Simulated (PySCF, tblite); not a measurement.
# BrF: NMR shieldings, spin-spin couplings, relativistic core levels, part 1 of 2

Aim: compute the NMR shieldings, spin-spin couplings, relativistic core levels of BrF (`FBr`).

Computed with tblite 0.8.0 and PySCF 2.14.0 and routines of our own; the level stands in each step. Atoms count from 0.

**What is known from experiment.**

All values here are compiled ones for gaseous BrF, better suited to checking a calculation broadly than to fine tests.

The bond length is given as 1.76 Å, mainly from molecular spectroscopy [4], and as 1.7556 Å [5]. The second is an older value, slightly below the usual equilibrium length of 1.76 Å, so its last two digits should carry little weight.

The bond dissociation energy is 59.4 kcal/mol at 298 K [9]. The same figure recurs elsewhere [10][11] and counts once; it is old, and some later compilations give more. A static calculation without spin-orbit coupling should come out roughly 4 kcal/mol higher, mostly because of the splitting in atomic bromine. Zero-point energy, about 1 kcal/mol, is nearly cancelled by the thermal correction to 298 K.

The formation enthalpy is −58.6 kJ/mol at 298.15 K [1], −12.1 ± 0.4 kcal/mol (about −51 kJ/mol) at 0 K [3], and −93.8 kJ/mol in another compilation [2]. The first two agree once the heat content of the elements, chiefly condensed bromine, is allowed for. Combined with the enthalpies of the gaseous atoms, −58.6 kJ/mol also reproduces the dissociation energy above, whereas −93.8 kJ/mol would require a bond stronger by some 35 kJ/mol and is doubtful.

The dipole moment is listed as 1.42 D [6] and 1.29 D [7]. The lower figure is an old microwave value, and later measurements support the higher.

The ⁷⁹Br quadrupole coupling is 1089.0 MHz in magnitude [8], an old value that tests the size of the computed field gradient but not its sign.

Sources

[1] a printed reference work, on standard electrode potentials and thermochemical data tables
[2] a printed reference work, on standard thermodynamic properties of inorganic substances
[3] a printed reference work, on enthalpies of formation of small gas molecules
[4] a printed reference work, on bond energies and bond lengths of simple molecules
[5] a printed reference work, on bond force constants and lengths of diatomic molecules
[6] a printed reference work, on molecular shape, bond polarity and dipole moments
[7] a printed reference work, on preparation and properties of halogen fluorides
[8] a printed reference work, on nuclear quadrupole coupling in diatomic halides
[9] a printed reference work, on bond dissociation energies of gaseous molecules
[10] a printed reference work, on lone pairs, electronegativity and diatomic bond energies
[11] a printed reference work, on thermodynamic properties of gaseous interhalogen compounds

This is context; the session makes no direct comparison.

### 1 The starting structure

2 atoms, charge 0, multiplicity 1; geometry from: force field or distance geometry start.

### 2 Relaxing the molecule with GFN2-xTB

What the job is given:

```
{"job": {"kind": "relax", "xc": "GFN2-xTB", "basis": "xTB"}, "charge": 0, "multiplicity": 1}
F      0.886400    -0.003100    -0.002600
Br    -0.883700     0.004300    -0.011500
```

The run is started by

```console
> OMP_NUM_THREADS=1 python heavy_run.py task.json out
```

One launch serves the whole session: the jobs run in the order shown.

Log:

```text
step      E/eV     max force
  0    -238.54082    0.438
  1    -238.54507    0.245
  2    -238.54710    0.014
  3    -238.54711    0.000
```

The steps of the relaxation:

```tsv
step	energy from step 0 (eV)	largest force (eV/Å)
0	0.0000	0.4380
1	-0.0043	0.2450
2	-0.0063	0.0140
3	-0.0063	0.0000
```

The bond:

```tsv
bond	before (Å)	after (Å)	change (Å)
F0–Br1	1.770	1.799	+0.029
```

The end geometry stands in the next job.

### 3 Vibrational analysis with GFN2-xTB

What the job is given:

```
{"job": {"kind": "ir", "xc": "GFN2-xTB", "basis": "xTB"}, "charge": 0, "multiplicity": 1}
F      0.901056    -0.003120    -0.002567
Br    -0.898299     0.004388    -0.011581
```

Log:

```text
mode    cm-1     km/mol
  1     499.3    146.69
```

Which atoms move in the most intense modes:

```tsv
cm⁻¹	km/mol	atoms
499	146.7	F0 81 %, Br1 19 %
```

### 4 Relaxing the molecule at PBE0-D3(BJ)/def2-SVP

What the job is given:

```
{"job": {"xc": "PBE0", "basis": "def2-SVP", "d3": "d3bj", "grid": 1, "maxiter": 30, "shake": 0.01, "kind": "geom"}, "charge": 0, "multiplicity": 1}
F      0.921470    -0.028680     0.001610
Br    -0.903980    -0.000140    -0.013740
```

Log:

```text
step   0  E = -2673.13886269  max force = 0.024358
step   1  E = -2673.14015664  max force = 0.000332
step   2  E = -2673.14015765  max force = 0.000058
optimisation converged
```

Run time: 2 s. Hardware: 1 thread of Arm Neoverse V1, shared host; peak memory 0.26 GiB.

Relaxation path:

```tsv
step	energy from step 0 (eV)	largest force component (eV/Å)
0	0.0000	1.2525
1	-0.0352	0.0171
2	-0.0352	0.0030
```

The bond:

```tsv
bond	before (Å)	after (Å)	change (Å)
F0–Br1	1.826	1.772	-0.054
```

The final coordinates are the input of the step that follows.

```tsv
at the end point	value
point group (found at 0.08 Å tolerance)	Cinfv
rotational constants (GHz, main isotopes)	10.515, 10.515
dipole moment (D)	1.58
```

### 5 NMR shieldings: PBE/pcJ-1 Br:dyall-v2z, spin–orbit

What the job is given:

```
{"job": {"kind": "hnmr", "xc": "PBE", "basis": {"default": "pcJ-1", "Br": "dyall-v2z"}, "rel": "so"}, "charge": 0, "multiplicity": 1}
F      0.894503    -0.025353    -0.000213
Br    -0.877013    -0.003467    -0.011917
```

Method: PBE/pcJ-1 Br:dyall-v2z GIAO NMR shielding, X2C with spin-orbit coupling, screened-nuclear two-electron part, Gaussian nuclei, gas phase.

Log:

```text
spin-free SCF
coarse grid: 12632 points
cycle   1  E = -2705.6975215320  dE =  6.689e-02  |g| = 5.576e-01  |ddm| = 1.472e+00
cycle   2  E = -2705.4155269176  dE =  2.820e-01  |g| = 1.357e+00  |ddm| = 9.770e-01
cycle   3  E = -2705.7345844204  dE = -3.191e-01  |g| = 1.278e-01  |ddm| = 8.161e-01
cycle   4  E = -2705.7375054085  dE = -2.921e-03  |g| = 5.189e-02  |ddm| = 1.141e-01
cycle   5  E = -2705.7379713561  dE = -4.659e-04  |g| = 6.178e-03  |ddm| = 3.265e-02
cycle   6  E = -2705.7379753765  dE = -4.020e-06  |g| = 1.816e-03  |ddm| = 5.549e-03
final grid: 24680 points
cycle   7  E = -2705.7380691588  dE = -1.137e-07  |g| = 2.281e-03  |ddm| = 1.648e-03
cycle   8  E = -2705.7380690868  dE =  7.210e-08  |g| = 2.333e-03  |ddm| = 1.491e-03
cycle   9  E = -2705.7380693639  dE = -2.772e-07  |g| = 5.443e-04  |ddm| = 8.471e-04
cycle  10  E = -2705.7380693794  dE = -1.552e-08  |g| = 4.784e-04  |ddm| = 5.546e-04
cycle  11  E = -2705.7380694165  dE = -3.703e-08  |g| = 2.951e-05  |ddm| = 2.420e-04
cycle  12  E = -2705.7380694167  dE = -1.955e-10  |g| = 2.682e-06  |ddm| = 2.456e-05
converged SCF energy = -2705.7380694167
two-component SCF
cycle   1  E = -2705.6711752453  dE = -2.706e+03  |FDS-SDF| = 2.196e+01
cycle   2  E = -2705.8168768667  dE = -1.457e-01  |FDS-SDF| = 8.873e-03
cycle   3  E = -2705.8168608164  dE =  1.605e-05  |FDS-SDF| = 1.072e-02
cycle   4  E = -2705.8168720306  dE = -1.121e-05  |FDS-SDF| = 6.928e-03
cycle   5  E = -2705.8168799413  dE = -7.911e-06  |FDS-SDF| = 1.256e-03
cycle   6  E = -2705.8168800126  dE = -7.132e-08  |FDS-SDF| = 2.631e-05
cycle   7  E = -2705.8168800127  dE = -5.275e-11  |FDS-SDF| = 1.113e-05
converged, E = -2705.8168800127

Field gradients (au) and densities at the nuclei (bohr^-3)
atom        Vxx        Vyy        Vzz        centre      nuclear mean
  0 F     -2.0505    -2.0505     4.1010        450.662        450.643
  1 Br    -7.4689    -7.4689    14.9377      40854.122      40794.186
without picture change
  1 Br                          15.4381                     66310.076

Core orbital energies (eV)
atom   shell        mean    spread
  1 Br 1s       -13302.643   0.000
  1 Br 2s        -1731.836   0.000
  1 Br 3s         -238.488   0.000
  1 Br 4s          -21.288   0.000
  1 Br 2p1/2     -1559.298   0.000
  1 Br 2p3/2     -1512.283   0.155
  1 Br 3p1/2      -178.603   0.000
  1 Br 3p3/2      -171.776   0.465
  1 Br 3d3/2       -67.997   0.448
  1 Br 3d5/2       -66.898   0.636

vertical triplet (scalar unrestricted SCF): 2.432 eV

Shielding tensors (ppm)
atom      isotropic    diamagn.    paramagn.     s11        s22        s33       span
  0 F       730.72      465.72      265.00     569.94     811.12     811.12     241.18
  1 Br     -700.79     2982.15    -3682.94   -2556.96   -2556.96    3011.55    5568.51
```

Wall time 5.7 s (1 thread of Arm Neoverse V1, shared host); peak memory 0.42 GiB.

From this job:

```tsv
quantity	value
energy from spin-orbit coupling	-0.0788 Eh
```

### 6 Spin-spin couplings: PBE/pcJ-1 Br:dyall-v2z, spin–orbit

What the job is given:

```
{"job": {"kind": "hj", "xc": "PBE", "basis": {"default": "pcJ-1", "Br": "dyall-v2z"}, "rel": "so", "atoms": [1]}, "charge": 0, "multiplicity": 1}
F      0.894503    -0.025353    -0.000213
Br    -0.877013    -0.003467    -0.011917
```

With the program's defaults for keys left out, this is: PBE/pcJ-1 Br:dyall-v2z indirect spin-spin coupling, X2C with spin-orbit coupling, screened-nuclear two-electron part, Gaussian nuclei, gas phase.

Log:

```text
spin-free SCF
coarse grid: 12632 points
cycle   1  E = -2705.6975215320  dE =  6.689e-02  |g| = 5.576e-01  |ddm| = 1.472e+00
cycle   2  E = -2705.4155269176  dE =  2.820e-01  |g| = 1.357e+00  |ddm| = 9.770e-01
cycle   3  E = -2705.7345844204  dE = -3.191e-01  |g| = 1.278e-01  |ddm| = 8.161e-01
cycle   4  E = -2705.7375054085  dE = -2.921e-03  |g| = 5.189e-02  |ddm| = 1.141e-01
cycle   5  E = -2705.7379713561  dE = -4.659e-04  |g| = 6.178e-03  |ddm| = 3.265e-02
cycle   6  E = -2705.7379753765  dE = -4.020e-06  |g| = 1.816e-03  |ddm| = 5.549e-03
final grid: 24680 points
cycle   7  E = -2705.7380691588  dE = -1.137e-07  |g| = 2.281e-03  |ddm| = 1.648e-03
cycle   8  E = -2705.7380690868  dE =  7.210e-08  |g| = 2.333e-03  |ddm| = 1.491e-03
cycle   9  E = -2705.7380693639  dE = -2.772e-07  |g| = 5.443e-04  |ddm| = 8.471e-04
cycle  10  E = -2705.7380693794  dE = -1.552e-08  |g| = 4.784e-04  |ddm| = 5.546e-04
cycle  11  E = -2705.7380694165  dE = -3.703e-08  |g| = 2.951e-05  |ddm| = 2.420e-04
cycle  12  E = -2705.7380694167  dE = -1.955e-10  |g| = 2.682e-06  |ddm| = 2.456e-05
converged SCF energy = -2705.7380694167
two-component SCF
cycle   1  E = -2705.6711752453  dE = -2.706e+03  |FDS-SDF| = 2.196e+01
cycle   2  E = -2705.8168768667  dE = -1.457e-01  |FDS-SDF| = 8.873e-03
cycle   3  E = -2705.8168608164  dE =  1.605e-05  |FDS-SDF| = 1.072e-02
cycle   4  E = -2705.8168720306  dE = -1.121e-05  |FDS-SDF| = 6.928e-03
cycle   5  E = -2705.8168799413  dE = -7.911e-06  |FDS-SDF| = 1.256e-03
cycle   6  E = -2705.8168800126  dE = -7.132e-08  |FDS-SDF| = 2.631e-05
cycle   7  E = -2705.8168800127  dE = -5.275e-11  |FDS-SDF| = 1.113e-05
converged, E = -2705.8168800127

Indirect spin-spin couplings
  i        j     bonds      J/Hz   K/1e19 T2/J   anisotropy/Hz
  1  79Br   0  19F    1     6249.52     2198.55     -6594.1
```

It took 3.7 s on 1 thread of Arm Neoverse V1, shared host; peak memory 0.42 GiB.

Key values:

```tsv
quantity	value
energy from spin-orbit coupling	-0.0788 Eh
```

### 7 Relativistic core levels: PBE/pcJ-1 Br:dyall-v2z, spin–orbit

What the job is given:

```
{"job": {"kind": "hxps", "xc": "PBE", "basis": {"default": "pcJ-1", "Br": "dyall-v2z"}, "rel": "so", "holes": [[1, "3d"]]}, "charge": 0, "multiplicity": 1}
F      0.894503    -0.025353    -0.000213
Br    -0.877013    -0.003467    -0.011917
```

Level: PBE/pcJ-1 Br:dyall-v2z core ionisation, delta-SCF with one localised hole, X2C with spin-orbit coupling, screened-nuclear two-electron part, Gaussian nuclei, gas phase.

Log:

```text
spin-free SCF
coarse grid: 12632 points
cycle   1  E = -2705.6975215320  dE =  6.689e-02  |g| = 5.576e-01  |ddm| = 1.472e+00
cycle   2  E = -2705.4155269176  dE =  2.820e-01  |g| = 1.357e+00  |ddm| = 9.770e-01
cycle   3  E = -2705.7345844204  dE = -3.191e-01  |g| = 1.278e-01  |ddm| = 8.161e-01
cycle   4  E = -2705.7375054085  dE = -2.921e-03  |g| = 5.189e-02  |ddm| = 1.141e-01
cycle   5  E = -2705.7379713561  dE = -4.659e-04  |g| = 6.178e-03  |ddm| = 3.265e-02
cycle   6  E = -2705.7379753765  dE = -4.020e-06  |g| = 1.816e-03  |ddm| = 5.549e-03
final grid: 24680 points
cycle   7  E = -2705.7380691588  dE = -1.137e-07  |g| = 2.281e-03  |ddm| = 1.648e-03
cycle   8  E = -2705.7380690868  dE =  7.210e-08  |g| = 2.333e-03  |ddm| = 1.491e-03
cycle   9  E = -2705.7380693639  dE = -2.772e-07  |g| = 5.443e-04  |ddm| = 8.471e-04
cycle  10  E = -2705.7380693794  dE = -1.552e-08  |g| = 4.784e-04  |ddm| = 5.546e-04
cycle  11  E = -2705.7380694165  dE = -3.703e-08  |g| = 2.951e-05  |ddm| = 2.420e-04
cycle  12  E = -2705.7380694167  dE = -1.955e-10  |g| = 2.682e-06  |ddm| = 2.456e-05
converged SCF energy = -2705.7380694167
two-component SCF
cycle   1  E = -2705.6711752453  dE = -2.706e+03  |FDS-SDF| = 2.196e+01
cycle   2  E = -2705.8168768667  dE = -1.457e-01  |FDS-SDF| = 8.873e-03
cycle   3  E = -2705.8168608164  dE =  1.605e-05  |FDS-SDF| = 1.072e-02
cycle   4  E = -2705.8168720306  dE = -1.121e-05  |FDS-SDF| = 6.928e-03
cycle   5  E = -2705.8168799413  dE = -7.911e-06  |FDS-SDF| = 1.256e-03
cycle   6  E = -2705.8168800126  dE = -7.132e-08  |FDS-SDF| = 2.631e-05
cycle   7  E = -2705.8168800127  dE = -5.275e-11  |FDS-SDF| = 1.113e-05
converged, E = -2705.8168800127

Field gradients (au) and densities at the nuclei (bohr^-3)
atom        Vxx        Vyy        Vzz        centre      nuclear mean
  0 F     -2.0505    -2.0505     4.1010        450.662        450.643
  1 Br    -7.4689    -7.4689    14.9377      40854.122      40794.186
without picture change
  1 Br                          15.4381                     66310.076

Core orbital energies (eV)
atom   shell        mean    spread
  1 Br 1s       -13302.643   0.000
  1 Br 2s        -1731.836   0.000
  1 Br 3s         -238.488   0.000
  1 Br 4s          -21.288   0.000
  1 Br 2p1/2     -1559.298   0.000
  1 Br 2p3/2     -1512.283   0.155
  1 Br 3p1/2      -178.603   0.000
  1 Br 3p3/2      -171.776   0.465
  1 Br 3d3/2       -67.997   0.448
  1 Br 3d5/2       -66.898   0.636

hole in 3d5/2 of atom 1
cycle   1  E = -2702.5992727186  dE = -2.703e+03  |FDS-SDF| = 2.198e+00
cycle   2  E = -2702.1935535087  dE =  4.057e-01  |FDS-SDF| = 2.965e+00
cycle   3  E = -2702.7102602891  dE = -5.167e-01  |FDS-SDF| = 1.132e+00
cycle   4  E = -2702.9268747441  dE = -2.166e-01  |FDS-SDF| = 1.806e-01
cycle   5  E = -2702.9316797120  dE = -4.805e-03  |FDS-SDF| = 2.423e-02
cycle   6  E = -2702.9317541412  dE = -7.443e-05  |FDS-SDF| = 8.299e-03
cycle   7  E = -2702.9317680741  dE = -1.393e-05  |FDS-SDF| = 1.724e-03
cycle   8  E = -2702.9317683793  dE = -3.052e-07  |FDS-SDF| = 5.331e-04
cycle   9  E = -2702.9317684520  dE = -7.271e-08  |FDS-SDF| = 1.317e-04
converged, E = -2702.9317684520

Core binding energies (eV)
atom   line    delta-SCF   -orbital   splitting
  1 Br 3d5/2      78.419      66.90       1.1
```

It took 3.3 s on 1 thread of Arm Neoverse V1, shared host; peak memory 0.42 GiB.

In short:

```tsv
quantity	value
energy from spin-orbit coupling	-0.0788 Eh
```

### 8 NMR shieldings: PBE/pcJ-1 Br:dyall-v2z, non-relativistic

What the job is given:

```
{"job": {"kind": "hnmr", "xc": "PBE", "basis": {"default": "pcJ-1", "Br": "dyall-v2z"}, "rel": "nr"}, "charge": 0, "multiplicity": 1}
F      0.894503    -0.025353    -0.000213
Br    -0.877013    -0.003467    -0.011917
```

With the program's defaults for keys left out, this is: PBE/pcJ-1 Br:dyall-v2z GIAO NMR shielding, non-relativistic, Gaussian nuclei, gas phase.

Log:

```text
non-relativistic SCF
coarse grid: 12632 points
cycle   1  E = -2673.3818613882  dE = -2.119e+01  |g| = 2.679e+00  |ddm| = 1.568e+00
cycle   2  E = -2672.9931881744  dE =  3.887e-01  |g| = 2.041e+00  |ddm| = 1.242e+00
cycle   3  E = -2673.0642347027  dE = -7.105e-02  |g| = 1.630e+00  |ddm| = 1.675e+00
cycle   4  E = -2673.4627534941  dE = -3.985e-01  |g| = 3.033e-01  |ddm| = 9.201e-01
cycle   5  E = -2673.4697595457  dE = -7.006e-03  |g| = 1.061e-01  |ddm| = 1.716e-01
cycle   6  E = -2673.4710847630  dE = -1.325e-03  |g| = 2.754e-02  |ddm| = 6.946e-02
cycle   7  E = -2673.4712433417  dE = -1.586e-04  |g| = 3.400e-03  |ddm| = 1.820e-02
cycle   8  E = -2673.4712453327  dE = -1.991e-06  |g| = 4.214e-04  |ddm| = 2.963e-03
final grid: 24680 points
cycle   9  E = -2673.4711374611  dE =  1.478e-08  |g| = 5.886e-04  |ddm| = 6.955e-04
cycle  10  E = -2673.4711373186  dE =  1.426e-07  |g| = 1.164e-03  |ddm| = 9.242e-04
cycle  11  E = -2673.4711375007  dE = -1.821e-07  |g| = 2.436e-04  |ddm| = 6.679e-04
cycle  12  E = -2673.4711375134  dE = -1.267e-08  |g| = 1.965e-05  |ddm| = 1.730e-04
cycle  13  E = -2673.4711375134  dE = -2.956e-11  |g| = 2.673e-06  |ddm| = 7.391e-06
converged SCF energy = -2673.4711375134
check of the scalar solution
cycle   1  E = -2673.4711375134  dE = -2.673e+03  |FDS-SDF| = 2.673e-06
cycle   2  E = -2673.4711375134  dE = -9.095e-13  |FDS-SDF| = 3.043e-06
converged, E = -2673.4711375134

Field gradients (au) and densities at the nuclei (bohr^-3)
atom        Vxx        Vyy        Vzz        centre      nuclear mean
  0 F     -2.0524    -2.0524     4.1048        445.868        445.842
  1 Br    -7.1048    -7.1048    14.2096      29282.540      29258.700

Core orbital energies (eV)
atom   shell        mean    spread
  1 Br 1s       -13088.266   0.000
  1 Br 2s        -1682.154   0.000
  1 Br 3s         -230.291   0.000
  1 Br 4s          -20.640   0.000
  1 Br 2p        -1516.374   0.233
  1 Br 3p         -172.313   0.724
  1 Br 3d          -68.989   0.713

Shielding tensors (ppm)
atom      isotropic    diamagn.    paramagn.     s11        s22        s33       span
  0 F       790.78      468.79      321.99     495.25     938.54     938.54     443.30
  1 Br    -1203.34     3118.09    -4321.43   -3369.91   -3369.90    3129.80    6499.71
```

It took 1.5 s on 1 thread of Arm Neoverse V1, shared host; peak memory 0.42 GiB.

### 9 Spin-spin couplings: PBE/pcJ-1 Br:dyall-v2z, non-relativistic

What the job is given:

```
{"job": {"kind": "hj", "xc": "PBE", "basis": {"default": "pcJ-1", "Br": "dyall-v2z"}, "rel": "nr", "atoms": [1]}, "charge": 0, "multiplicity": 1}
F      0.894503    -0.025353    -0.000213
Br    -0.877013    -0.003467    -0.011917
```

With the program's defaults for keys left out, this is: PBE/pcJ-1 Br:dyall-v2z indirect spin-spin coupling, non-relativistic, Gaussian nuclei, gas phase.

Log:

```text
non-relativistic SCF
coarse grid: 12632 points
cycle   1  E = -2673.3818613882  dE = -2.119e+01  |g| = 2.679e+00  |ddm| = 1.568e+00
cycle   2  E = -2672.9931881744  dE =  3.887e-01  |g| = 2.041e+00  |ddm| = 1.242e+00
cycle   3  E = -2673.0642347027  dE = -7.105e-02  |g| = 1.630e+00  |ddm| = 1.675e+00
cycle   4  E = -2673.4627534941  dE = -3.985e-01  |g| = 3.033e-01  |ddm| = 9.201e-01
cycle   5  E = -2673.4697595457  dE = -7.006e-03  |g| = 1.061e-01  |ddm| = 1.716e-01
cycle   6  E = -2673.4710847630  dE = -1.325e-03  |g| = 2.754e-02  |ddm| = 6.946e-02
cycle   7  E = -2673.4712433417  dE = -1.586e-04  |g| = 3.400e-03  |ddm| = 1.820e-02
cycle   8  E = -2673.4712453327  dE = -1.991e-06  |g| = 4.214e-04  |ddm| = 2.963e-03
final grid: 24680 points
cycle   9  E = -2673.4711374611  dE =  1.478e-08  |g| = 5.886e-04  |ddm| = 6.955e-04
cycle  10  E = -2673.4711373186  dE =  1.426e-07  |g| = 1.164e-03  |ddm| = 9.242e-04
cycle  11  E = -2673.4711375007  dE = -1.821e-07  |g| = 2.436e-04  |ddm| = 6.679e-04
cycle  12  E = -2673.4711375134  dE = -1.267e-08  |g| = 1.965e-05  |ddm| = 1.730e-04
cycle  13  E = -2673.4711375134  dE = -2.956e-11  |g| = 2.673e-06  |ddm| = 7.391e-06
converged SCF energy = -2673.4711375134
two-component SCF
cycle   1  E = -2673.4711375134  dE = -2.673e+03  |FDS-SDF| = 2.673e-06
cycle   2  E = -2673.4711375134  dE = -1.137e-11  |FDS-SDF| = 3.043e-06
converged, E = -2673.4711375134

Indirect spin-spin couplings
  i        j     bonds      J/Hz   K/1e19 T2/J   anisotropy/Hz
  1  79Br   0  19F    1     6175.84     2172.63     -6118.4
```

Run time: 1.9 s. Hardware: 1 thread of Arm Neoverse V1, shared host; peak memory 0.42 GiB.

### 10 NMR shieldings: PBE/pcJ-1 Br:dyall-v2z, spin-free

What the job is given:

```
{"job": {"kind": "hnmr", "xc": "PBE", "basis": {"default": "pcJ-1", "Br": "dyall-v2z"}, "rel": "sf"}, "charge": 0, "multiplicity": 1}
F      0.894503    -0.025353    -0.000213
Br    -0.877013    -0.003467    -0.011917
```

With the program's defaults for keys left out, this is: PBE/pcJ-1 Br:dyall-v2z GIAO NMR shielding, spin-free X2C, Gaussian nuclei, gas phase.

Log:

```text
spin-free SCF
coarse grid: 12632 points
cycle   1  E = -2705.6975215320  dE =  6.689e-02  |g| = 5.576e-01  |ddm| = 1.472e+00
cycle   2  E = -2705.4155269176  dE =  2.820e-01  |g| = 1.357e+00  |ddm| = 9.770e-01
cycle   3  E = -2705.7345844204  dE = -3.191e-01  |g| = 1.278e-01  |ddm| = 8.161e-01
cycle   4  E = -2705.7375054085  dE = -2.921e-03  |g| = 5.189e-02  |ddm| = 1.141e-01
cycle   5  E = -2705.7379713561  dE = -4.659e-04  |g| = 6.178e-03  |ddm| = 3.265e-02
cycle   6  E = -2705.7379753765  dE = -4.020e-06  |g| = 1.816e-03  |ddm| = 5.549e-03
final grid: 24680 points
cycle   7  E = -2705.7380691588  dE = -1.137e-07  |g| = 2.281e-03  |ddm| = 1.648e-03
cycle   8  E = -2705.7380690868  dE =  7.210e-08  |g| = 2.333e-03  |ddm| = 1.491e-03
cycle   9  E = -2705.7380693639  dE = -2.772e-07  |g| = 5.443e-04  |ddm| = 8.471e-04
cycle  10  E = -2705.7380693794  dE = -1.552e-08  |g| = 4.784e-04  |ddm| = 5.546e-04
cycle  11  E = -2705.7380694165  dE = -3.703e-08  |g| = 2.951e-05  |ddm| = 2.420e-04
cycle  12  E = -2705.7380694167  dE = -1.955e-10  |g| = 2.682e-06  |ddm| = 2.456e-05
converged SCF energy = -2705.7380694167
check of the scalar solution
cycle   1  E = -2705.7380694167  dE = -2.706e+03  |FDS-SDF| = 2.682e-06
cycle   2  E = -2705.7380694167  dE =  5.002e-12  |FDS-SDF| = 3.425e-06
converged, E = -2705.7380694167

Field gradients (au) and densities at the nuclei (bohr^-3)
atom        Vxx        Vyy        Vzz        centre      nuclear mean
  0 F     -2.0615    -2.0615     4.1231        450.664        450.644
  1 Br    -7.5318    -7.5318    15.0636      40850.572      40790.636
without picture change
  1 Br                          15.5816                     66310.624

Core orbital energies (eV)
atom   shell        mean    spread
  1 Br 1s       -13302.829   0.000
  1 Br 2s        -1731.877   0.000
  1 Br 3s         -238.502   0.000
  1 Br 4s          -21.291   0.000
  1 Br 2p        -1527.702   0.233
  1 Br 3p         -174.020   0.725
  1 Br 3d          -67.347   0.723

Shielding tensors (ppm)
atom      isotropic    diamagn.    paramagn.     s11        s22        s33       span
  0 F       784.00      468.94      315.06     495.56     928.22     928.22     432.66
  1 Br    -1394.20     3132.09    -4526.28   -3681.34   -3681.34    3180.09    6861.43
```

Wall time 1.8 s (1 thread of Arm Neoverse V1, shared host); peak memory 0.42 GiB.

(Continued in part 2 of 2.)
